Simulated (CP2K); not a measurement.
# GeH4SO (SMILES [OH][GeH2][SH]), run twice

Wanted: the energy of GeH4SO, PM3.

Program for the calculation: CP2K 2026.2.

4 further runs of the same task are left out: 1 that didn't finish, 3 set aside as unsound or not needed.

## Step 1: The molecule

GeH4SO has 7 atoms, charge 0, and is taken as a singlet. As SMILES, `[OH][GeH2][SH]`. Geometry: a GFN2-xTB relaxation, a rough one for these elements and not checked as a minimum. This is one conformer, not always the lowest.

Bond lengths: O1–Ge2 1.736 Å, Ge2–S3 2.187 Å, O1–H4 0.954 Å, Ge2–H5 1.519 Å, Ge2–H6 1.519 Å, S3–H7 1.329 Å. Angles: O1–Ge2–S3 102.5°, O1–Ge2–H5 109.1°, O1–Ge2–H6 109.2°, S3–Ge2–H5 113.1°, S3–Ge2–H6 113.1°, Ge2–O1–H4 119.0°, Ge2–S3–H7 94.5°, H5–Ge2–H6 109.6°.

## Step 2: Try one

molecule.inp

```
&GLOBAL
   PROJECT_NAME molecule
   RUN_TYPE ENERGY
   PRINT_LEVEL MEDIUM
&END

&FORCE_EVAL
   METHOD QS
   &DFT
      &QS
         METHOD PM3
         EPS_DEFAULT 1.0E-10
         &SE
            &COULOMB
               CUTOFF [angstrom] 50
               RC_RANGE [angstrom] 0
            &END
            &EXCHANGE
               CUTOFF [angstrom] 50
               RC_RANGE [angstrom] 0
            &END
         &END
      &END
      # no periodic images
      &POISSON
         PERIODIC NONE
         POISSON_SOLVER ANALYTIC
      &END
      &SCF
         SCF_GUESS ATOMIC
         EPS_SCF 1.0E-07
         MAXSCF 40
         &OT
            MINIMIZER DIIS
            PRECONDITIONER FULL_SINGLE_INVERSE
         &END
         &OUTER_SCF
            EPS_SCF 1.0E-07
            MAX_SCF 8
         &END
      &END
      # extra output
      &PRINT
         &MOMENTS
            PERIODIC F
            REFERENCE COM
            MAX_MOMENT 1
         &END
         &MO_CUBES
            NLUMO 3
            NHOMO -1
            WRITE_CUBE F
         &END
         &HIRSHFELD OFF
         &END
      &END
   &END
   # structure
   &SUBSYS
      &CELL
         ABC 12.8 10.7 10.3
         PERIODIC NONE
      &END
      &COORD
         SCALED T
         O    0.37647031   0.42287009   0.53622087
         Ge   0.49186641   0.50785421   0.52863350
         S    0.60662031   0.37536075   0.60483641
         H    0.31316875   0.46106168   0.50772184
         H    0.51264766   0.54478785   0.38860146
         H    0.48109219   0.62463925   0.61139854
         H    0.68683125   0.45333551   0.59258592
      &END
   &END
&END
```

Command:

```
$ OMP_NUM_THREADS=1 cp2k.psmp -i molecule.inp > molecule.out 2>&1
```

What it wrote:

```text
Possible matches for unknown keyword

 MAXSCF

   keyword MAX_SCF in section %__ROOT__%FORCE_EVAL%DFT%SCF score:  109
   keyword MAX_SCF in section %__ROOT__%FORCE_EVAL%DFT%XAS%SCF score:  109
   keyword EPS_SCF in section %__ROOT__%FORCE_EVAL%DFT%SCF score:  106
   enum MOPAC in section %__ROOT__%FORCE_EVAL%DFT%SCF for keyword SCF_GUESS score:  106
   keyword ROKS_F in section %__ROOT__%FORCE_EVAL%DFT%SCF score:  106

 *******************************************************************************
 *   ___                                                                       *
 *  /   \                                                                      *
 * [ABORT]                                                                     *
 *  \___/             found an unknown keyword MAXSCF in section SCF           *
 *    |                                                                        *
 *  O/|                                                                        *
 * /| |                                                                        *
 * / \                                               input/input_parsing.F:253 *
 *******************************************************************************

 ===== Routine Calling Stack =====

            5 section_vals_parse
            4 section_vals_parse
            3 section_vals_parse
            2 section_vals_parse
            1 read_input
```

It took 1 s on 1 thread of Intel Xeon 6975P-C (Granite Rapids), shared host; peak memory 0.16 GiB.

## Step 3: Reading the log

The input was rejected.

The telling line is `\___/             found an unknown keyword MAXSCF in section SCF`. The fault: the input text is malformed or holds a word that the program doesn't know.

## Step 4: Try two

mol.inp

```
&GLOBAL
  PROJECT_NAME mol
  RUN_TYPE ENERGY
  PRINT_LEVEL MEDIUM
&END GLOBAL

&FORCE_EVAL
  METHOD QS
  &DFT
    &QS
      METHOD PM3
      EPS_DEFAULT 1.0E-10
      &SE
        &COULOMB
          CUTOFF [angstrom] 50
          RC_RANGE [angstrom] 0
        &END COULOMB
        &EXCHANGE
          CUTOFF [angstrom] 50
          RC_RANGE [angstrom] 0
        &END EXCHANGE
      &END SE
    &END QS
    ! no periodic images
    &POISSON
      PERIODIC NONE
      POISSON_SOLVER ANALYTIC
    &END POISSON
    &SCF
      SCF_GUESS ATOMIC
      EPS_SCF 1.0E-07
      MAX_SCF 40
      &OT
        MINIMIZER DIIS
        PRECONDITIONER FULL_SINGLE_INVERSE
      &END OT
      &OUTER_SCF
        EPS_SCF 1.0E-07
        MAX_SCF 8
      &END OUTER_SCF
    &END SCF
    ! extra output
    &PRINT
      &MOMENTS
        PERIODIC F
        REFERENCE COM
        MAX_MOMENT 1
      &END MOMENTS
      &MO_CUBES
        NLUMO 3
        NHOMO -1
        WRITE_CUBE F
      &END MO_CUBES
      &HIRSHFELD OFF
      &END HIRSHFELD
    &END PRINT
  &END DFT
  &SUBSYS
    ! vacuum box
    &CELL
      ABC 12.8 10.7 10.3
      PERIODIC NONE
    &END CELL
    &COORD
      SCALED T
      O    0.37647031   0.42287009   0.53622087
      Ge   0.49186641   0.50785421   0.52863350
      S    0.60662031   0.37536075   0.60483641
      H    0.31316875   0.46106168   0.50772184
      H    0.51264766   0.54478785   0.38860146
      H    0.48109219   0.62463925   0.61139854
      H    0.68683125   0.45333551   0.59258592
    &END COORD
  &END SUBSYS
&END FORCE_EVAL
```

Command:

```
$ OMP_NUM_THREADS=1 cp2k.psmp -i mol.inp -o mol.out
```

What it wrote:

```text
CP2K| version string:                                       CP2K version 2026.2
[...]
 GLOBAL| Method name                                                        CP2K
[...]
 GLOBAL| Run type                                                         ENERGY
[...]
                             - Atoms:                                          7
[...]
                             - Spherical basis functions:                     16
[...]
 Number of electrons:                                                         20
[...]
     1 OT DIIS     0.80E-01    0.0     0.39807716       -20.0655608618 -2.01E+01
[...]
    20 OT DIIS     0.80E-01    0.0     0.00000006       -23.1223161115 -3.23E-13
  *** SCF run converged in    20 steps ***
  Core-core repulsion energy [eV]:                            803.73149087067293
  Core Hamiltonian energy [eV]:                              -992.16740728937009
  Two-electron integral energy [eV]:                         -881.50860589022852
  Electronic energy [eV]:                                   -1432.92171023448441
  Total energy [eV]:                                         -629.19021936381148
  Atomic reference energy [eV]:                               627.48544191534677
  Heat of formation [kcal/mol]:                               -39.31310500783368
[...]
 SE_DIPOLE| Moment [Debye]         -0.40945877      -3.03071957       1.04870867
 SE_DIPOLE| Derivative [a.u.]       0.00000000       0.00000000       0.00000000
 *** WARNING in qs_scf_post_se.F:140 :: Printing of MO cube files not ***
 *** implemented for Semi-Empirical method.                           ***
 ENERGY| Total FORCE_EVAL ( QS ) energy [hartree]            -23.122316111542219
[...]
```

Wall time 1.2 s (1 thread of Intel Xeon 6975P-C (Granite Rapids), shared host); peak memory 0.19 GiB.

## Step 5: Outcome

At PM3:

| quantity | value |
| --- | --- |
| total energy | -23.12232 Eh |
| dipole moment | 3.23 D |
| heat of formation | -39.3 kcal/mol |
